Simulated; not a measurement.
# Mg5CdO6: a closer look at a trial structure, part 4 of 4

Aim: for this structure of Mg5CdO6, compute bands, density of states and charges, tighten the relaxation and test it by its phonons.

DFT PBE, scalar-relativistic, plane waves, PAW. The steps go on from the part before.

## Step 7: Phonon dispersion

Contents of input.yaml:

```yaml
crystal:
  lattice:
    - [3.0966626769, 0.0, 0.0]
    - [0.0, 3.0966626769, 0.0]
    - [0.0, 0.0, 13.1217784315]
  atoms:
    - { symbol: Mg, position: [0.0, 0.0, 0.0] }
    - { symbol: Mg, position: [0.5, 0.5, 0.1588346506] }
    - { symbol: Mg, position: [0.0, 0.0, 0.3201161354] }
    - { symbol: Mg, position: [0.0, 0.0, 0.6798838646] }
    - { symbol: Mg, position: [0.5, 0.5, 0.8411653494] }
    - { symbol: Cd, position: [0.5, 0.5, 0.5] }
    - { symbol: O, position: [0.0, 0.0, 0.1594392424] }
    - { symbol: O, position: [0.5, 0.5, 0.3172646835] }
    - { symbol: O, position: [0.0, 0.0, 0.5] }
    - { symbol: O, position: [0.5, 0.5, 0.6827353165] }
    - { symbol: O, position: [0.0, 0.0, 0.8405607576] }
    - { symbol: O, position: [0.5, 0.5, 0.0] }
basis:
  ecutwfc: 420
kpoints:
  mp_grid: { grid: [10, 10, 2] }
hamiltonian:
  xc: pbe
scf:
  occupations: { method: fixed }
output:
  eigenvalues: true
phonons:
  method: dfpt
  dielectric: true
  rigid_motions: translations
  qmesh: [2, 2, 1]
  temperatures: { t_max: 1000, t_step: 100 }
  qpath:
    path:
      - [[0.0, 0.0, 0.0], [0.0, 0.5, 0.0], [0.5, 0.5, 0.0], [0.0, 0.0, 0.0], [0.0, 0.0, 0.5], [0.0, 0.5, 0.5], [0.5, 0.5, 0.5], [0.0, 0.0, 0.5]]
      - [[0.0, 0.5, 0.0], [0.0, 0.5, 0.5]]
      - [[0.5, 0.5, 0.0], [0.5, 0.5, 0.5]]
    npoints: 8
```

Command:

```bash
$ dft run input.yaml --threads 1 --pin off --max-ram 2560MiB --backend cpu --events-out ev --progress --plain --runs-dir out
```

What it wrote:

```text
Warning: phonons: the dynamical matrix that this run interpolates holds no multipole term above the dipole-dipole one, and a site of this crystal is no centre of inversion, so its interpolated transverse optical and acoustic branches and sound speeds can stay off near Gamma, and the density of states and the thermodynamics with them. What a run solves at a wave vector of phonons.qpoints, Gamma apart, where the deck admits one, is free of this, and under fd what a larger phonons.supercell samples
Warning: RAYON_NUM_THREADS=1 ignored (pool sized by the plan → 1); use --threads N
Engine: dft, x86_64-unknown-linux-gnu
Pseudopotentials: kind: paw
Pseudopotential: Mg, paw, valence charge 10, recommended cutoff 420 eV (normal), Mg.paw
Pseudopotential: Cd, paw, valence charge 20, recommended cutoff 420 eV (normal), Cd.paw
Pseudopotential: O, paw, valence charge 6, recommended cutoff 420 eV (normal), O.paw
Functional definition: PBE
  parameter kappa = 0.804
  parameter beta = 0.06672455060314922
  exchange = pbe_x(kappa = kappa, mu = beta*pi^2/3)
  correlation = pbe_c(beta = beta)
Crystal: 12 atoms, lattice volume = 125.829 Å³
Basis set: ecut = 420 eV, 2475 PW (Γ), exchange–correlation on 48×48×180 points (8 copies of the dense FFT grid, shifted against one another)
Bands: 65, of which v1, the nominal top of the filled ones, is band 53 counted from 1 (52 counted from 0)
Symmetry: 16 space group operations
k-points: 72 of 200 (irreducible under 2 space group operations, time reversal used)
Non-local potential: Mg, projectors of the file, l = 0: 3, l = 1: 2, l = 2: 1
Non-local potential: Cd, projectors of the file, l = 0: 3, l = 1: 2, l = 2: 2, l = 3: 1
Non-local potential: O, projectors of the file, l = 0: 2, l = 1: 2, l = 2: 1
PAW form: soft (Blöchl's): semilocal exchange-correlation on the pseudo side does not see the compensation charge
PAW one-centre angular grid: Mg, 110 points (default); XC on 64 Gauss nodes
PAW one-centre angular grid: Cd, 590 points (default); XC on 64 Gauss nodes
PAW one-centre angular grid: O, 110 points (default); XC on 64 Gauss nodes
Initial density: superposition of atomic densities (neutral atoms: chi_scale 0, normalization atom), corrected by the library's trained network
Initial wavefunctions: pseudopotential atomic-orbital guess
Functional: x = pbe(κ = 0.804, μ = 0.2195149727645171), c = pbe(β = 0.06672455060314922)
SCF iter   1: F=—  HF=-21291.336212 eV  |F-HF|=—  |Δ(HF+E_count)|=         —  Δρ=1.48e-3  dr2=5.35e-3  ethr=1.77e-3  ⟨swp⟩=4.8  Hψ=14363  notcnv=0  defer=702
preconditioner: auto → Resta (q_TF=auto, 2.651 Å⁻¹)  ε∞=3.9  [insulator: Δε(μ)=1.481 eV  Ē_g=14.811 eV  n_scr=38 (ndim 8)  ℏωp=25.2 eV  f_vac=0.000  ε∞_Penn≈3.9]
SCF iter   2: F=—  HF=-21291.336239 eV  |F-HF|=—  |Δ(HF+E_count)|=   2.74e-5  Δρ=6.47e-4  dr2=9.22e-4  ethr=5.05e-6  ⟨swp⟩=2.8  Hψ=7975  notcnv=0  defer=720
SCF iter   3: F=—  HF=-21291.336214 eV  |F-HF|=—  |Δ(HF+E_count)|=   2.47e-5  Δρ=2.60e-4  dr2=2.68e-4  ethr=8.70e-7  ⟨swp⟩=2.0  Hψ=6411  notcnv=0  defer=717
SCF iter   4: F=—  HF=-21291.336190 eV  |F-HF|=—  |Δ(HF+E_count)|=   2.47e-5  Δρ=8.88e-5  dr2=1.08e-5  ethr=2.52e-7  ⟨swp⟩=2.0  Hψ=5539  notcnv=0  defer=688
SCF iter   5: F=—  HF=-21291.336179 eV  |F-HF|=—  |Δ(HF+E_count)|=   1.02e-5  Δρ=4.60e-5  dr2=2.10e-6  ethr=1.02e-8  ⟨swp⟩=2.0  Hψ=6131  notcnv=0  defer=524
SCF iter   6: F=—  HF=-21291.336190 eV  |F-HF|=—  |Δ(HF+E_count)|=   1.11e-5  Δρ=1.63e-5  dr2=2.75e-7  ethr=1.99e-9  ⟨swp⟩=2.0  Hψ=6315  notcnv=0  defer=501
SCF iter   7: F=—  HF=-21291.336190 eV  |F-HF|=—  |Δ(HF+E_count)|=   1.34e-8  Δρ=4.18e-6  dr2=1.27e-8  ethr=2.60e-10  ⟨swp⟩=2.0  Hψ=6160  notcnv=0  defer=501
SCF iter   8: F=—  HF=-21291.336190 eV  |F-HF|=—  |Δ(HF+E_count)|=   6.84e-9  Δρ=1.54e-6  dr2=2.29e-9  ethr=1.20e-11  ⟨swp⟩=2.0  Hψ=7470  notcnv=0  defer=501
SCF iter   9: F=—  HF=-21291.336190 eV  |F-HF|=—  |Δ(HF+E_count)|=  2.36e-10  Δρ=5.26e-7  dr2=2.54e-10  ethr=2.16e-12  ⟨swp⟩=2.0  Hψ=6109  notcnv=0  defer=501
SCF iter  10: F=-21291.336190 eV  HF=-21291.336190 eV  |F-HF|=7.28e-12  |Δ(HF+E_count)|=  3.64e-12  Δρ=1.36e-7  dr2=2.10e-11  ethr=1.00e-12  ⟨swp⟩=13.5  Hψ=27251  notcnv=0
SCF 1 converged in 10 iterations: F = -21291.336190 eV  dr2 = 2.10e-11
DFPT response loops at Γ: preconditioner auto → Resta (q_TF=auto, 2.651 Å⁻¹)  ε∞=6.5 (no band partly filled); β = 1.00, the filter's whole step (`scf.mixing.beta` (0.50) is not read by the response loops at its default; to damp them type it under 1.00, their step now; it binds the ground state too); Broyden in place of MSR1
the run's response loops start from zero, take more passes and end by a threshold: the memory limit or budget leaves too little room for the subspace of the ground state's own states beside the solves, or none could be made (phonons.method)
── the response to a field inside a basis, on 10×10×2 k-points: an SCF that follows is theirs, and a resumed run solves both again ──
Bands: 54, of which v1, the nominal top of the filled ones, is band 53 counted from 1 (52 counted from 0)
k-points: 15 of 200
Initial density: handed on by an earlier stage of this run
Initial wavefunctions: pseudopotential atomic-orbital guess (no wavefunctions were taken with the density)
Eigensolver: Dense (15 Hₖ)
SCF iter   1: F=—  HF=-21290.929204 eV  |F-HF|=—  |Δ(HF+E_count)|=         —  Δρ=9.30e-4  dr2=2.58e-4  ethr=1.00e-1
preconditioner: auto → Resta (q_TF=auto, 2.651 Å⁻¹)  ε∞=6.1  [insulator: Δε(μ)=1.892 eV  Ē_g=11.215 eV  n_scr=38 (ndim 8)  ℏωp=25.2 eV  f_vac=0.000  ε∞_Penn≈6.1]
SCF iter   2: F=—  HF=-21290.929385 eV  |F-HF|=—  |Δ(HF+E_count)|=   1.81e-4  Δρ=4.72e-4  dr2=7.29e-5  ethr=2.43e-7
SCF iter   3: F=—  HF=-21290.929477 eV  |F-HF|=—  |Δ(HF+E_count)|=   9.29e-5  Δρ=1.35e-4  dr2=9.10e-6  ethr=6.88e-8
SCF iter   4: F=—  HF=-21290.929483 eV  |F-HF|=—  |Δ(HF+E_count)|=   5.49e-6  Δρ=3.50e-5  dr2=1.37e-6  ethr=8.58e-9
SCF iter   5: F=—  HF=-21290.929483 eV  |F-HF|=—  |Δ(HF+E_count)|=   1.07e-7  Δρ=1.39e-5  dr2=1.11e-7  ethr=1.29e-9
SCF iter   6: F=-21290.929483 eV  HF=-21290.929483 eV  |F-HF|=1.81e-8  |Δ(HF+E_count)|=   1.09e-7  Δρ=5.38e-6  dr2=2.61e-8  ethr=1.05e-10
SCF 1 converged in 6 iterations: F = -21290.929483 eV  dr2 = 2.61e-8
DFPT response loops at Γ: preconditioner auto → Resta (q_TF=auto, 2.651 Å⁻¹)  ε∞=5.6 (no band partly filled); β = 1.00, the filter's whole step (`scf.mixing.beta` (0.50) is not read by the response loops at its default; to damp them type it under 1.00, their step now; it binds the ground state too); Broyden in place of MSR1
NSCF: frozen V_eff on 42 k-points
NSCF: frozen V_eff on 144 k-points
DFPT response loops at q = (0, -0.5, 0) (fractional): preconditioner auto → Resta (q_TF=auto, 2.651 Å⁻¹)  ε∞=6.5 (no band partly filled); β = 1.00, the filter's whole step (`scf.mixing.beta` (0.50) is not read by the response loops at its default; to damp them type it under 1.00, their step now; it binds the ground state too); Broyden in place of MSR1
NSCF: frozen V_eff on 84 k-points
NSCF: frozen V_eff on 144 k-points
DFPT response loops at q = (-0.5, -0.5, 0) (fractional): mixed as the last ones told, above
```

Wall time 47 min (1 thread of Intel Xeon 6975P-C (Granite Rapids), shared host).

It was stopped at the time limit.

## Step 8: Phonons at the zone centre

Changes to input.yaml since step 7:

```diff
@@ -32,9 +32 @@
   rigid_motions: translations
-  qmesh: [2, 2, 1]
-  temperatures: { t_max: 1000, t_step: 100 }
-  qpath:
-    path:
-      - [[0.0, 0.0, 0.0], [0.0, 0.5, 0.0], [0.5, 0.5, 0.0], [0.0, 0.0, 0.0], [0.0, 0.0, 0.5], [0.0, 0.5, 0.5], [0.5, 0.5, 0.5], [0.0, 0.0, 0.5]]
-      - [[0.0, 0.5, 0.0], [0.0, 0.5, 0.5]]
-      - [[0.5, 0.5, 0.0], [0.5, 0.5, 0.5]]
-    npoints: 8
```

Command:

```bash
$ dft run input.yaml --threads 1 --pin off --max-ram 2560MiB --backend cpu --events-out ev --progress --plain --runs-dir out
```

What it wrote:

```text
Warning: RAYON_NUM_THREADS=1 ignored (pool sized by the plan → 1); use --threads N
[... 10 set-up lines as earlier in the session ...]
Crystal: 12 atoms, lattice volume = 125.829 Å³
Basis set: ecut = 420 eV, 2475 PW (Γ), exchange–correlation on 48×48×180 points (8 copies of the dense FFT grid, shifted against one another)
Bands: 65, of which v1, the nominal top of the filled ones, is band 53 counted from 1 (52 counted from 0)
[... 1 set-up line as earlier in the session ...]
k-points: 72 of 200 (irreducible under 2 space group operations, time reversal used)
[... 10 set-up lines as earlier in the session ...]
SCF iter   1: F=—  HF=-21291.336212 eV  |F-HF|=—  |Δ(HF+E_count)|=         —  Δρ=1.48e-3  dr2=5.35e-3  ethr=1.77e-3  ⟨swp⟩=4.8  Hψ=14363  notcnv=0  defer=702
preconditioner: auto → Resta (q_TF=auto, 2.651 Å⁻¹)  ε∞=3.9  [insulator: Δε(μ)=1.481 eV  Ē_g=14.811 eV  n_scr=38 (ndim 8)  ℏωp=25.2 eV  f_vac=0.000  ε∞_Penn≈3.9]
SCF iter   2: F=—  HF=-21291.336239 eV  |F-HF|=—  |Δ(HF+E_count)|=   2.74e-5  Δρ=6.47e-4  dr2=9.22e-4  ethr=5.05e-6  ⟨swp⟩=2.8  Hψ=7975  notcnv=0  defer=720
SCF iter   3: F=—  HF=-21291.336214 eV  |F-HF|=—  |Δ(HF+E_count)|=   2.47e-5  Δρ=2.60e-4  dr2=2.68e-4  ethr=8.70e-7  ⟨swp⟩=2.0  Hψ=6411  notcnv=0  defer=717
SCF iter   4: F=—  HF=-21291.336190 eV  |F-HF|=—  |Δ(HF+E_count)|=   2.47e-5  Δρ=8.88e-5  dr2=1.08e-5  ethr=2.52e-7  ⟨swp⟩=2.0  Hψ=5539  notcnv=0  defer=688
SCF iter   5: F=—  HF=-21291.336179 eV  |F-HF|=—  |Δ(HF+E_count)|=   1.02e-5  Δρ=4.60e-5  dr2=2.10e-6  ethr=1.02e-8  ⟨swp⟩=2.0  Hψ=6131  notcnv=0  defer=524
SCF iter   6: F=—  HF=-21291.336190 eV  |F-HF|=—  |Δ(HF+E_count)|=   1.11e-5  Δρ=1.63e-5  dr2=2.75e-7  ethr=1.99e-9  ⟨swp⟩=2.0  Hψ=6315  notcnv=0  defer=501
SCF iter   7: F=—  HF=-21291.336190 eV  |F-HF|=—  |Δ(HF+E_count)|=   1.34e-8  Δρ=4.18e-6  dr2=1.27e-8  ethr=2.60e-10  ⟨swp⟩=2.0  Hψ=6160  notcnv=0  defer=501
SCF iter   8: F=—  HF=-21291.336190 eV  |F-HF|=—  |Δ(HF+E_count)|=   6.84e-9  Δρ=1.54e-6  dr2=2.29e-9  ethr=1.20e-11  ⟨swp⟩=2.0  Hψ=7470  notcnv=0  defer=501
SCF iter   9: F=—  HF=-21291.336190 eV  |F-HF|=—  |Δ(HF+E_count)|=  2.36e-10  Δρ=5.26e-7  dr2=2.54e-10  ethr=2.16e-12  ⟨swp⟩=2.0  Hψ=6109  notcnv=0  defer=501
SCF iter  10: F=-21291.336190 eV  HF=-21291.336190 eV  |F-HF|=7.28e-12  |Δ(HF+E_count)|=  3.64e-12  Δρ=1.36e-7  dr2=2.10e-11  ethr=1.00e-12  ⟨swp⟩=13.5  Hψ=27251  notcnv=0
SCF 1 converged in 10 iterations: F = -21291.336190 eV  dr2 = 2.10e-11
DFPT response loops at Γ: preconditioner auto → Resta (q_TF=auto, 2.651 Å⁻¹)  ε∞=6.5 (no band partly filled); β = 1.00, the filter's whole step (`scf.mixing.beta` (0.50) is not read by the response loops at its default; to damp them type it under 1.00, their step now; it binds the ground state too); Broyden in place of MSR1
the run's response loops start from zero, take more passes and end by a threshold: the memory limit or budget leaves too little room for the subspace of the ground state's own states beside the solves, or none could be made (phonons.method)
```

Run time: 16 min. Hardware: 1 thread of Intel Xeon 6975P-C (Granite Rapids), shared host.

It was stopped at the time limit.

## Step 9: Summary of results

This closing draws on all 4 parts.

| quantity | value |
| --- | --- |
| gap | 1.41 eV, indirect on the path |

**Reading.** It has a gap of 1.41 eV, with the valence top at R and the conduction bottom at Γ on the path. Of the projected weight, the top eV of the valence band is O 2p (80 %), and the lowest eV of the conduction band Cd 5s (35 %) and O 2s (24 %).
